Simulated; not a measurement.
# MoSe: a scan of the volume, part 3 of 3

The task, for MoSe: follow energy and moments against volume.

DFT PBE, scalar-relativistic, plane waves, PAW.

### Step 8. V/V0 = 1.1, start: ferromagnetic

File input.yaml:

```yaml
crystal:
  lattice:
    - [0.0, 2.9309436116, 2.9309436116]
    - [2.9309436116, 0.0, 2.9309436116]
    - [2.9309436116, 2.9309436116, 0.0]
  atoms:
    - { symbol: Mo, position: [0.0, 0.0, 0.0], spin: 2.0 }
    - { symbol: Se, position: [0.25, 0.25, 0.25] }
basis:
  ecutwfc: 420
kpoints:
  mp_grid: { grid: [12, 12, 12] }
hamiltonian:
  xc: pbe
scf:
  occupations: { method: gaussian, width: 0.1 }
  lower_state_search: "off"
output:
  forces: true
  stress: true
  eigenvalues: true
  populations: true
magnetization:
  spin_polarized: true
```

Launch:

```
$ dft run input.yaml --threads 1 --pin off --max-ram 2560MiB --backend cpu --events-out ev --progress --plain --runs-dir out
```

The program printed:

```text
Warning: RAYON_NUM_THREADS=1 ignored (pool sized by the plan → 1); use --threads N
Engine: dft, x86_64-unknown-linux-gnu
Pseudopotentials: kind: paw
Pseudopotential: Mo, paw, valence charge 14, recommended cutoff 420 eV (normal), Mo.paw
Pseudopotential: Se, paw, valence charge 16, recommended cutoff 420 eV (normal), Se.paw
Functional definition: PBE
  parameter kappa = 0.804
  parameter beta = 0.06672455060314922
  exchange = pbe_x(kappa = kappa, mu = beta*pi^2/3)
  correlation = pbe_c(beta = beta)
Crystal: 2 atoms, lattice volume = 50.356 Å³
Basis set: ecut = 420 eV, 941 PW (Γ), exchange–correlation on 60×60×60 points (8 copies of the dense FFT grid, shifted against one another)
Bands: 20, of which v1, the nominal top of the filled ones, is band 15 counted from 1 (14 counted from 0)
Symmetry: 24 space group operations
Space group: F-43m (ITA 216), of the structure as read, at distance tolerance 3.7e-5 Å
Magnetic group: BNS 216.74 (UNI 1576), of the structure as read, at distance tolerance 3.7e-5 Å
k-points: 72 of 1728 (time reversal used)
Non-local potential: Mo, projectors of the file, l = 0: 3, l = 1: 2, l = 2: 2, l = 3: 1
Non-local potential: Se, projectors of the file, l = 0: 2, l = 1: 2, l = 2: 3, l = 3: 1
PAW form: soft (Blöchl's): semilocal exchange-correlation on the pseudo side does not see the compensation charge
PAW one-centre angular grid: Mo, 590 points (default); XC on 64 Gauss nodes
PAW one-centre angular grid: Se, 590 points (default); XC on 64 Gauss nodes
Initial density: superposition of atomic densities (chi_scale 0.1, normalization cell)
Starting moments: Σ|m| = 2 μB on 1 of 2 sites
Initial wavefunctions: pseudopotential atomic-orbital guess
Functional: x = pbe(κ = 0.804, μ = 0.2195149727645171), c = pbe(β = 0.06672455060314922)
SCF iter   1: F=—  HF=-10424.278935 eV  |F-HF|=—  |Δ(HF+E_count)|=         —  Δρ=5.45e-2 (↑5.45e-2 ↓2.70e-2)  dr2=2.03e0  dr2_m=5.42e-1  M=1.484 μB ∫|m|=1.542 μB  β_m=0.30  ethr=3.10e-3  ⟨swp⟩=5.7  Hψ=12926  notcnv=0
preconditioner: auto → Kerker (q_TF=auto, 2.503 Å⁻¹)  [metal: Δε(μ)=0.006 eV  Ē_g=8.273 eV  σ=0.100 eV  W_gap=0.04  n_scr=14 (ndim 8)  ℏωp=18.1 eV  f_vac=0.007  D(μ)=2.31/eV (n_scr^D=14)]
spin=Collinear: Kerker preconditioning applied to the charge; magnetization (m = ρ↑ − ρ↓) channel mixes plain (no charge-response kernel on spin).
SCF iter   2: F=—  HF=-10424.060122 eV  |F-HF|=—  |Δ(HF+E_count)|=   2.19e-1  Δρ=3.61e-2 (↑3.61e-2 ↓2.15e-2)  dr2=6.97e-1  dr2_m=2.81e-1  M=1.427 μB ∫|m|=1.502 μB  β_m=0.30  ethr=3.10e-3  ⟨swp⟩=2.0  Hψ=4624  notcnv=0  defer=76
SCF iter   3: F=—  HF=-10423.974029 eV  |F-HF|=—  |Δ(HF+E_count)|=   8.61e-2  Δρ=2.00e-2 (↑1.68e-2 ↓2.00e-2)  dr2=4.97e-2  dr2_m=1.38e-1  M=1.377 μB ∫|m|=1.474 μB  β_m=0.30  ethr=2.32e-3  ⟨swp⟩=2.0  Hψ=4090  notcnv=0  defer=77
SCF iter   4: F=—  HF=-10424.004480 eV  |F-HF|=—  |Δ(HF+E_count)|=   3.05e-2  Δρ=1.44e-2 (↑1.44e-2 ↓1.19e-2)  dr2=1.52e-2  dr2_m=7.87e-2  M=1.367 μB ∫|m|=1.459 μB  β_m=0.30  ethr=1.66e-4  ⟨swp⟩=2.0  Hψ=6633  notcnv=0  defer=73
SCF iter   5: F=—  HF=-10424.016426 eV  |F-HF|=—  |Δ(HF+E_count)|=   1.19e-2  Δρ=9.66e-3 (↑9.58e-3 ↓9.66e-3)  dr2=1.24e-3  dr2_m=4.24e-2  M=1.352 μB ∫|m|=1.446 μB  β_m=0.30  ethr=5.05e-5  ⟨swp⟩=2.0  Hψ=4072  notcnv=0  defer=73
SCF iter   6: F=—  HF=-10424.025503 eV  |F-HF|=—  |Δ(HF+E_count)|=   9.08e-3  Δρ=7.46e-3 (↑7.46e-3 ↓6.92e-3)  dr2=3.65e-4  dr2_m=2.38e-2  M=1.344 μB ∫|m|=1.436 μB  β_m=0.30  ethr=4.12e-6  ⟨swp⟩=2.0  Hψ=4969  notcnv=0  defer=73
SCF iter   7: F=—  HF=-10424.030645 eV  |F-HF|=—  |Δ(HF+E_count)|=   5.14e-3  Δρ=5.38e-3 (↑5.33e-3 ↓5.38e-3)  dr2=4.83e-5  dr2_m=1.32e-2  M=1.336 μB ∫|m|=1.429 μB  β_m=0.30  ethr=1.22e-6  ⟨swp⟩=2.0  Hψ=5001  notcnv=0  defer=73
Mixer restart at iter 7: flushing history
spin-set hold released at iteration 7 (site moments contracting): the magnetisation degrees of freedom join the quasi-Newton model from the next iteration; the mixer history was flushed
SCF iter   8: F=—  HF=-10424.033655 eV  |F-HF|=—  |Δ(HF+E_count)|=   3.01e-3  Δρ=4.04e-3 (↑4.04e-3 ↓4.01e-3)  dr2=2.28e-5  dr2_m=7.48e-3  M=1.331 μB ∫|m|=1.423 μB  β_m=0.65  ethr=1.61e-7  ⟨swp⟩=2.0  Hψ=5014  notcnv=0  defer=73
SCF iter   9: F=—  HF=-10424.038365 eV  |F-HF|=—  |Δ(HF+E_count)|=   4.71e-3  Δρ=4.61e-4 (↑3.28e-4 ↓4.61e-4)  dr2=2.12e-5  dr2_m=6.98e-5  M=1.315 μB ∫|m|=1.402 μB  β_m=0.65  ethr=7.59e-8  ⟨swp⟩=3.0  Hψ=6765  notcnv=0  defer=73
SCF iter  10: F=—  HF=-10424.038449 eV  |F-HF|=—  |Δ(HF+E_count)|=   8.36e-5  Δρ=2.47e-4 (↑1.99e-4 ↓2.47e-4)  dr2=3.41e-6  dr2_m=2.24e-5  M=1.313 μB ∫|m|=1.400 μB  β_m=0.83  ethr=7.05e-8  ⟨swp⟩=2.0  Hψ=5000  notcnv=0  defer=73
SCF iter  11: F=—  HF=-10424.038499 eV  |F-HF|=—  |Δ(HF+E_count)|=   5.03e-5  Δρ=4.28e-5 (↑3.09e-5 ↓4.28e-5)  dr2=5.49e-7  dr2_m=5.64e-7  M=1.312 μB ∫|m|=1.397 μB  β_m=0.91  ethr=1.14e-8  ⟨swp⟩=2.4  Hψ=5326  notcnv=0  defer=73
SCF iter  12: F=—  HF=-10424.038501 eV  |F-HF|=—  |Δ(HF+E_count)|=   1.59e-6  Δρ=6.92e-6 (↑6.08e-6 ↓6.92e-6)  dr2=1.62e-7  dr2_m=2.15e-9  M=1.311 μB ∫|m|=1.396 μB  β_m=0.96  ethr=1.83e-9  ⟨swp⟩=2.0  Hψ=5001  notcnv=0  defer=73
SCF iter  13: F=-10424.038501 eV  HF=-10424.038501 eV  |F-HF|=9.65e-9  |Δ(HF+E_count)|=   8.67e-8  Δρ=1.97e-6 (↑1.97e-6 ↓1.97e-6)  dr2=1.21e-8  dr2_m=4.26e-10  M=1.311 μB ∫|m|=1.396 μB  ethr=3.33e-10  ⟨swp⟩=7.1  Hψ=11412  notcnv=0
SCF 1 converged in 13 iterations: F = -10424.038501 eV  dr2 = 1.21e-8
SCF converged after 13 iterations
Magnetization: 1.3112 μB (15.6556 up, 14.3444 down)
Absolute magnetization: 1.3931 μB (∫|ρ↑−ρ↓|, with the PAW one-centre terms)
Spin contamination: 0.0161 ħ² per cell (⟨S²⟩ above its minimum at these occupations)
Per-site moments (μB) at R_I (Å): [(0.9606647983127172, 1.0470370451909408), (-0.022935641399317228, 1.0470370451909408)]
Free energy (F): -10424.038501 eV
Harris-Foulkes:  -10424.038501 eV  (|F-HF|=9.65e-9)
Internal energy: -10424.027499 eV  (E = F + TS)
E sigma→0 (E₀):  -10424.033000 eV
Entropy (-TS):   -0.011002 eV (-5.501 meV/atom)
Fermi energy:    10.305115 eV
--- Per-component energies (eV) ---
  E_band       = -568.824929
  E_kinetic    = 556.889972
  E_local      = -3866.856780  (includes V_loc(G=0)·N_el)
  E_nonlocal   = -448.489264
  E_hartree    = 1720.487320
  E_xc         = -284.621352
  E_vxc        = -323.121381  (∫ρ·V_xc dr)
  E_paw        = -5114.810165  (= ΣΔE_a)
  E_vpaw       = 71.778458  (= ΣTr[D̂ρ^β])
  E_aug_tail   = -0.000551  (compensation charges beyond the density's cutoff)
  E_ewald      = -2986.626679
  E_smearing   = -0.011002  (= −TS)
  E_closure    = 0.000000  (closes the sum)
  Σ components = -10424.038501   (vs F -10424.038501, Δ=0.00e0)
--- Forces (eV/Å), atoms counted from 1 ---
  atom   1  Mo     0.00000000    -0.00000000     0.00000000
  atom   2  Se    -0.00000000     0.00000000     0.00000000
  max |Σ_I F_I| component: 7.17e-17 eV/Å
--- Stress (GPa, compression-positive) ---
       -7.637958      -0.000000       0.000000
       -0.000000      -7.637958      -0.000000
        0.000000      -0.000000      -7.637958
  P = ⅓ Tr σ = -7.6380 GPa (-76.380 kbar)
--- Band table (eV; the first three rows and the last of 144) ---
  k-point 0 ↑: bands = ["-51.0926", "-38.3656", "-38.3656", "-38.3656", "-38.3570", "-38.3570", "-25.2395", "-25.2395", "-25.2395", "-4.1108", "5.6046", "5.6046", "5.6046", "9.1829", "9.1829", "11.0849", "13.6782", "13.6782", "13.6782", "17.1644"]
  k-point 1 ↑: bands = ["-51.0925", "-38.3656", "-38.3656", "-38.3655", "-38.3570", "-38.3570", "-25.2419", "-25.2398", "-25.2398", "-4.0776", "5.5217", "5.6298", "5.6298", "9.1666", "9.1666", "11.2851", "13.4374", "13.6097", "13.6097", "16.9455"]
  k-point 2 ↑: bands = ["-51.0923", "-38.3655", "-38.3655", "-38.3652", "-38.3570", "-38.3570", "-25.2484", "-25.2408", "-25.2408", "-3.9863", "5.3313", "5.6960", "5.6960", "9.1418", "9.1418", "11.6805", "12.9309", "13.3875", "13.3875", "16.5326"]
  k-point 71 ↓: bands = ["-50.3645", "-38.3708", "-38.3706", "-38.3694", "-38.3638", "-38.3637", "-24.4652", "-24.4515", "-24.4461", "-3.4389", "5.5224", "5.7191", "6.6331", "9.0947", "9.9309", "10.9581", "11.3012", "12.4088", "16.8567", "17.7168"]
--- Löwdin populations: 2 sites ---
  site symbol       q [e]    m [muB]
     0     Mo     13.8173     1.3409
     1     Se     16.0345    -0.0529
  spilling = 0.004940 (of n_electrons = 30.000000)
```

It took 16 s on 1 thread of Intel Xeon at 2.70GHz, shared host; peak memory 0.45 GiB.

Read-out: -5212.0165 eV/atom at zero smearing, pressure -7.64 GPa and no gap on the mesh. Site moments in spheres: Mo +0.96 μB; cell moment 1.31 μB.

### Step 9. V/V0 = 1.18, start: ferromagnetic

Changes to input.yaml since step 8:

```diff
@@ -2,5 +2,5 @@
   lattice:
-    - [0.0, 2.9309436116, 2.9309436116]
-    - [2.9309436116, 0.0, 2.9309436116]
-    - [2.9309436116, 2.9309436116, 0.0]
+    - [0.0, 3.0003406808, 3.0003406808]
+    - [3.0003406808, 0.0, 3.0003406808]
+    - [3.0003406808, 3.0003406808, 0.0]
   atoms:
```

Launch:

```
$ dft run input.yaml --threads 1 --pin off --max-ram 2560MiB --backend cpu --events-out ev --progress --plain --runs-dir out
```

The program printed:

```text
[... 43 lines left out ...]
SCF 1 converged in 13 iterations: F = -10423.819110 eV  dr2 = 3.28e-8
SCF converged after 13 iterations
Magnetization: 1.3779 μB (15.6889 up, 14.3111 down)
Absolute magnetization: 1.4814 μB (∫|ρ↑−ρ↓|, with the PAW one-centre terms)
Spin contamination: 0.0205 ħ² per cell (⟨S²⟩ above its minimum at these occupations)
Per-site moments (μB) at R_I (Å): [(1.0455132806381864, 1.0718281404520378), (-0.03410253725567467, 1.0718281404520378)]
Free energy (F): -10423.819110 eV
Harris-Foulkes:  -10423.819110 eV  (|F-HF|=1.27e-8)
Internal energy: -10423.807683 eV  (E = F + TS)
E sigma→0 (E₀):  -10423.813396 eV
Entropy (-TS):   -0.011428 eV (-5.714 meV/atom)
Fermi energy:    9.382689 eV
--- Per-component energies (eV) ---
  E_band       = -595.731723
  E_kinetic    = 554.451585
  E_local      = -3976.077888  (includes V_loc(G=0)·N_el)
  E_nonlocal   = -448.427161
  E_hartree    = 1762.103977
  E_xc         = -283.491817
  E_vxc        = -321.583929  (∫ρ·V_xc dr)
  E_paw        = -5114.819039  (= ΣΔE_a)
  E_vpaw       = 71.700342  (= ΣTr[D̂ρ^β])
  E_aug_tail   = -0.000530  (compensation charges beyond the density's cutoff)
  E_ewald      = -2917.546810
  E_smearing   = -0.011428  (= −TS)
  E_closure    = 0.000000  (closes the sum)
  Σ components = -10423.819110   (vs F -10423.819110, Δ=0.00e0)
--- Forces (eV/Å), atoms counted from 1 ---
  atom   1  Mo     0.00000000     0.00000000     0.00000000
  atom   2  Se    -0.00000000     0.00000000     0.00000000
  max |Σ_I F_I| component: 6.94e-17 eV/Å
--- Stress (GPa, compression-positive) ---
      -11.264127      -0.000000       0.000000
       -0.000000     -11.264127      -0.000000
        0.000000      -0.000000     -11.264127
  P = ⅓ Tr σ = -11.2641 GPa (-112.641 kbar)
--- Band table (eV; the first three rows and the last of 144) ---
  k-point 0 ↑: bands = ["-52.1464", "-39.2670", "-39.2670", "-39.2670", "-39.2604", "-39.2604", "-26.2792", "-26.2792", "-26.2792", "-4.8053", "4.8868", "4.8868", "4.8868", "8.2263", "8.2263", "9.9369", "12.3253", "12.3253", "12.3253", "15.9170"]
  k-point 1 ↑: bands = ["-52.1464", "-39.2669", "-39.2669", "-39.2669", "-39.2604", "-39.2604", "-26.2808", "-26.2794", "-26.2794", "-4.7771", "4.8069", "4.9090", "4.9090", "8.2132", "8.2132", "10.1212", "12.1151", "12.2573", "12.2573", "15.7206"]
  k-point 2 ↑: bands = ["-52.1462", "-39.2669", "-39.2669", "-39.2667", "-39.2604", "-39.2604", "-26.2853", "-26.2801", "-26.2801", "-4.6995", "4.6226", "4.9675", "4.9675", "8.1944", "8.1944", "10.4774", "11.6826", "12.0477", "12.0477", "15.3538"]
  k-point 71 ↓: bands = ["-51.3724", "-39.2741", "-39.2740", "-39.2733", "-39.2689", "-39.2688", "-25.4432", "-25.4338", "-25.4300", "-4.2537", "4.8189", "4.9331", "5.7837", "8.3113", "9.0432", "9.9963", "10.2393", "11.2706", "15.5675", "16.3811"]
--- Löwdin populations: 2 sites ---
  site symbol       q [e]    m [muB]
     0     Mo     13.7598     1.4238
     1     Se     16.0966    -0.0675
  spilling = 0.004785 (of n_electrons = 30.000000)
```

Wall time 18 s (1 thread of Intel Xeon at 2.70GHz, shared host); peak memory 0.46 GiB.

This run gives -5211.9067 eV/atom at zero smearing, pressure -11.26 GPa and no gap on the mesh. Site moments in spheres: Mo +1.05 μB; cell moment 1.38 μB.

### Step 10. What the volume changes

The cell is scaled evenly at fixed fractional positions; V0 is the volume of the base cell. Start: ferromagnetic. Site moments are spin moments in atom-centred spheres that scale with the neighbour distance.

| V/V0 | energy above the lowest (meV/atom) | pressure (GPa) | cell moment (μB) | site moments (μB) |
| --- | --- | --- | --- | --- |
| 0.80 | 396 | 35.6 | 0.00 | none over 0.05 |
| 0.86 | 163 | 19.8 | 0.00 | none over 0.05 |
| 0.92 | 45.2 | 8.5 | 0.00 | none over 0.05 |
| 0.96 | 12.2 | 4.4 | 1.04 | Mo +0.72 |
| 1.00 | 0.00 | 0.0 | 1.16 | Mo +0.81 |
| 1.04 | 10.2 | -3.5 | 1.24 | Mo +0.89 |
| 1.10 | 59.1 | -7.6 | 1.31 | Mo +0.96 |
| 1.18 | 169 | -11.3 | 1.38 | Mo +1.05 |

### Step 11. Summary of results

The summary covers parts 1 to 3.

| quantity | value |
| --- | --- |
| lowest point, start “ferromagnetic” | V/V0 = 1.00 |

For the start “ferromagnetic” the lowest point lies at V/V0 = 1.00. The pressure passes through zero near V/V0 = 1.000, about 22.89 Å³/atom. The moments vanish at V/V0 = 0.92 and below and stand from 0.96 up, reaching 1.05 μB: expansion narrows the bands and favours magnetism.
